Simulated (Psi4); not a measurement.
# UDSD-PBEP86/def2-SVP (density fitting for correlation) run of CH2F3Si (SMILES [CH2][Si](F)(F)F)

What is the energy change on altering one bond length of CH2F3Si at UDSD-PBEP86/def2-SVP (density fitting for correlation)? 

Program for the calculation: Psi4 1.11.

## (1) The molecule

CH2F3Si: 7 atoms, total charge 0, spin state doublet. As SMILES, `[CH2][Si](F)(F)F`. The shape is that of a PBE0-D4/def2-TZVP optimisation.

Bond lengths: C1–Si2 1.812 Å, Si2–F3 1.577 Å, Si2–F4 1.578 Å, Si2–F5 1.577 Å, C1–H6 1.084 Å, C1–H7 1.084 Å. Angles: C1–Si2–F3 111.1°, C1–Si2–F4 112.7°, C1–Si2–F5 111.2°, F3–Si2–F4 106.8°, F3–Si2–F5 108.2°, F4–Si2–F5 106.7°, Si2–C1–H6 122.2°, Si2–C1–H7 122.2°, H6–C1–H7 115.6°.

## (2) The energy at UDSD-PBEP86/def2-SVP (density fitting for correlation)

The input, ch2f3si.in:

```
memory 2200 mb

molecule {
  0 2
  C     -0.691800     0.401700     0.763500
  Si     0.442900    -0.260900    -0.483500
  F      0.009400     0.178500    -1.934200
  F      0.495400    -1.838000    -0.481100
  F      1.916900     0.241300    -0.236600
  H     -1.731100     0.616200     0.542200
  H     -0.380400     0.593100     1.784100
  symmetry c1
  no_reorient
  no_com
}

set reference uks
set puream true
set e_convergence 1e-09
set d_convergence 1e-08
set scf_type pk
set dft_radial_points 99
set dft_spherical_points 590
set num_frozen_docc 9
set maxiter 100

E, wfn = energy('dsd-pbep86/def2-SVP', return_wfn=True)
print_variables()
```

Run with:

```sh
$ psi4 ch2f3si.in ch2f3si.out -n 1
```

ch2f3si.out:

```text
[...]
  Running in c1 symmetry.
[...]
  Nuclear repulsion =  252.903389313826551
[...]
  Multiplicity = 2
[...]
  Nalpha       = 25
  Nbeta        = 24
[...]
    Number of basis functions: 84
[...]
   @UKS iter   1:  -626.76500218266563   -8.70046e-01   6.07155e-03 ADIIS/DIIS
[...]
   @UKS iter  12:  -626.86392186411820   -1.08002e-11   9.75326e-09 DIIS
[...]
   @S^2 Observed:                7.561748615E-01
[...]
    Orbital Energies [Eh]
    ---------------------
    Alpha Occupied:
       1A    -67.957190     2A    -25.743352     3A    -25.743186
       4A    -25.741540     5A    -10.908943     6A     -5.951979
       7A     -4.148861     8A     -4.148818     9A     -4.145352
      10A     -1.477336    11A     -1.447128    12A     -1.445458
      13A     -0.896361    14A     -0.738025    15A     -0.671445
      16A     -0.670290    17A     -0.646616    18A     -0.618607
      19A     -0.617166    20A     -0.595477    21A     -0.590676
      22A     -0.573390    23A     -0.559801    24A     -0.512563
      25A     -0.389710
    Alpha Virtual:
[...]
  @UKS Final Energy:  -626.86392186411820
   => Energetics <=
    Nuclear Repulsion Energy =            252.9033893138265512
    One-Electron Energy =               -1374.3212284447085949
    Two-Electron Energy =                 511.2043437030571909
    DFT Exchange-Correlation Energy =     -16.6504264362935679
    Empirical Dispersion Energy =           0.0000000000000000
    VV10 Nonlocal Energy =                  0.0000000000000000
    Total Energy =                       -626.8639218641181969
[...]
 Multipole Moments:
 ------------------------------------------------------------------------------------
     Multipole            Electronic (a.u.)      Nuclear  (a.u.)        Total (a.u.)
 ------------------------------------------------------------------------------------
 L = 1.  Multiply by 2.5417464519 to convert [e a0] to [Debye]
 Dipole X            :        -41.6995954           41.0705517           -0.6290437
 Dipole Y            :         24.5439535          -24.1826363            0.3613172
 Dipole Z            :         45.5316638          -44.8409333            0.6907305
 Magnitude           :                                                    1.0016760
[...]
```

Run time: 12 s. Hardware: 1 thread of Intel Xeon 6975P-C (Granite Rapids), shared host; peak memory 1 GiB.

## (3) The distorted shape at the same level

The input, input.dat:

```
memory 2.2 GB

molecule {
  0 2
  C     -0.785219     0.344281     0.457323
  Si     0.349481    -0.318319    -0.789677
  F     -0.084019     0.121081    -2.240377
  F      0.401981    -1.895419    -0.787277
  F      1.823481     0.183881    -0.542777
  H     -1.824519     0.558781     0.236023
  H     -0.380400     0.593100     1.784100
  symmetry c1
  no_reorient
  no_com
}

set basis def2-SVP
set reference uks
set puream true
set e_convergence 1e-09
set d_convergence 1e-08
set scf_type pk
set dft_radial_points 99
set dft_spherical_points 590
set num_frozen_docc 9
set maxiter 100

result = energy('dsd-pbep86')
print_variables()
```

Run with:

```sh
$ psi4 -n 1 input.dat output.dat
```

output.dat:

```text
[...]
  Running in c1 symmetry.
[...]
  Nuclear repulsion =  251.663441561091958
[...]
  Multiplicity = 2
[...]
  Nalpha       = 25
  Nbeta        = 24
[...]
    Number of basis functions: 84
[...]
   @UKS iter   1:  -626.72033172025635   -9.53026e-01   6.03512e-03 DIIS/ADIIS
[...]
   @UKS iter  14:  -626.82257276121766   -2.16005e-12   5.78530e-09 DIIS
[...]
   @S^2 Observed:                7.631498165E-01
[...]
    Orbital Energies [Eh]
    ---------------------
    Alpha Occupied:
       1A    -67.959749     2A    -25.745441     3A    -25.742892
       4A    -25.742376     5A    -10.935105     6A     -5.954272
       7A     -4.151156     8A     -4.151115     9A     -4.147755
      10A     -1.478158    11A     -1.448143    12A     -1.445950
      13A     -0.877352    14A     -0.735807    15A     -0.671881
      16A     -0.670949    17A     -0.644749    18A     -0.618851
      19A     -0.617883    20A     -0.593507    21A     -0.591296
      22A     -0.574095    23A     -0.533966    24A     -0.485107
      25A     -0.392419
    Alpha Virtual:
[...]
  @UKS Final Energy:  -626.82257276121766
   => Energetics <=
    Nuclear Repulsion Energy =            251.6634415610919575
    One-Electron Energy =               -1371.8442662260290490
    Two-Electron Energy =                 509.9819189607533190
    DFT Exchange-Correlation Energy =     -16.6236670570338987
    Empirical Dispersion Energy =           0.0000000000000000
    VV10 Nonlocal Energy =                  0.0000000000000000
    Total Energy =                       -626.8225727612176570
[...]
 Multipole Moments:
 ------------------------------------------------------------------------------------
     Multipole            Electronic (a.u.)      Nuclear  (a.u.)        Total (a.u.)
 ------------------------------------------------------------------------------------
 L = 1.  Multiply by 2.5417464519 to convert [e a0] to [Debye]
 Dipole X            :        -33.2277102           32.5968081           -0.6309021
 Dipole Y            :         29.7479469          -29.3909331            0.3570138
 Dipole Z            :         73.2845014          -72.6132857            0.6712157
 Magnitude           :                                                    0.9879407
[...]
```

It took 16 s on 1 thread of Intel Xeon 6975P-C (Granite Rapids), shared host; peak memory 1 GiB.

## (4) Results

At UDSD-PBEP86/def2-SVP (density fitting for correlation), 9 core orbitals frozen:

```
                                                                 quantity          value
                                                first shape: total energy  -627.25489 Eh
    first shape: HOMO energy (SCF part's orbitals) (highest over α and β)      -10.60 eV
     first shape: LUMO energy (SCF part's orbitals) (lowest over α and β)       -0.29 eV
                                                        first shape: ⟨S²⟩          0.756
                                            distorted shape: total energy  -627.21583 Eh
distorted shape: HOMO energy (SCF part's orbitals) (highest over α and β)      -10.68 eV
 distorted shape: LUMO energy (SCF part's orbitals) (lowest over α and β)       -0.26 eV
                                                    distorted shape: ⟨S²⟩          0.763
        energy change with the C1–H7 bond stretched from 1.084 to 1.409 Å       1.063 eV
```

With the C1–H7 bond stretched from 1.084 to 1.409 Å the energy rises by 1.06 eV (103 kJ/mol). The first shape isn't relaxed at this level, so the change isn't measured from a minimum.
